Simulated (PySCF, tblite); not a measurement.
# C6H9BrO: geometry, infrared bands and NMR shifts

Aim: predict the infrared bands and NMR shifts of C6H9BrO (`O=C(Br)C1CCCC1`).

Computed with tblite 0.8.0 and PySCF 2.14.0, with density-fitted response routines of our own, on a single molecule in the gas phase. Atoms are numbered from 0 throughout.

## Step 1: Starting geometry

17 atoms, charge 0, multiplicity 1; geometry from: force field or distance geometry start.

Bonds of the start (Å): O0–C1 1.24, C1–Br2 1.95, C1–C3 1.46, C3–C4 1.54, C4–C5 1.52, C5–C6 1.52, C6–C7 1.54, C7–C3 1.48, C3–H8 1.10, C4–H9 1.10, C4–H10 1.11, C5–H11 1.09, C5–H12 1.12, C6–H13 1.08, C6–H14 1.11, C7–H15 1.10, C7–H16 1.09.

## Step 2: Optimising the geometry with GFN2-xTB

Job settings and geometry (Å):

```
{"job": {"kind": "relax", "xc": "GFN2-xTB", "basis": "xTB"}, "charge": 0, "multiplicity": 1}
O      2.209500     1.808700     0.774500
C      2.045800     0.712600     0.227000
Br     3.619000    -0.433000     0.139700
C      0.772300     0.243700    -0.324100
C      0.311100    -1.047400     0.382100
C     -1.203400    -1.017700     0.306900
C     -1.518400     0.170600    -0.587800
C     -0.398900     1.130300    -0.130000
H      0.867800     0.023100    -1.402000
H      0.766700    -1.878500    -0.169500
H      0.622300    -0.988900     1.442100
H     -1.659800    -1.947500    -0.028300
H     -1.593700    -0.757300     1.324400
H     -2.513200     0.577800    -0.446300
H     -1.294000    -0.021600    -1.662200
H     -0.404000     2.032700    -0.754600
H     -0.636200     1.404400     0.898200
```

Run with:

```
> OMP_NUM_THREADS=1 python probes_run.py task.json out
```

One launch serves the whole session: the jobs run in the order shown.

**Question.** This job is followed by: GFN2-xTB harmonic vibrations, gas phase; GIAO PBE0/pcSseg-1 NMR shielding, non-relativistic, gas phase. What will the session give for the following? strongest single infrared mode (GFN2-xTB); zero-point energy (GFN2-xTB); 13C shifts against TMS (PBE0/pcSseg-1, means over atoms taken as alike); 1H shifts against TMS (PBE0/pcSseg-1, means over atoms taken as alike); 17O shifts against H2O (PBE0/pcSseg-1); 79Br shifts against HBr (PBE0/pcSseg-1).

As calculated:

| quantity | value |
| --- | --- |
| strongest single infrared mode (GFN2-xTB) | 1864 cm⁻¹, 440 km/mol |
| zero-point energy (GFN2-xTB) | 87.0 kcal/mol |
| 13C shifts against TMS (PBE0/pcSseg-1, means over atoms taken as alike) | 196.3, 61.7, 33.7, 30.3 ppm |
| 1H shifts against TMS (PBE0/pcSseg-1, means over atoms taken as alike) | 3.53, 2.40, 1.91, 1.64, 1.58 ppm |
| 17O shifts against H2O (PBE0/pcSseg-1) | 606.6 ppm |
| 79Br shifts against HBr (PBE0/pcSseg-1) | 1035 ppm |

**Reading.** Over 129 steps the energy fell by 0.517 eV; of the close pairs, C3–C7 changed most, 1.482 to 1.542 Å. No mode is imaginary among the 45: a minimum at this level. The strongest single mode, at 1864 cm⁻¹, moves mainly C1 and O0. Unscaled tight-binding wavenumbers are off by several per cent, some by more. Its intensities can rank the bands wrongly. C1 stands next to heavy halogen, whose spin-orbit shielding this run leaves out, so the computed shift lies too far downfield, most of all for carbon beside Br or I. At PBE0/pcSseg-1: The largest span, 2029 ppm, is at Br2, where the paramagnetic term is -1536 ppm. Spin-orbit coupling is left out, which matters for shieldings and couplings at and beside the heavy atoms.

Wall-clock with 17 atoms in the input: PBE0/pcSseg-1 NMR shielding in PySCF, 39 s, on one thread of Arm Neoverse V1. Time covers all that its run computed. The hosts were shared with other jobs, which can slow a run.
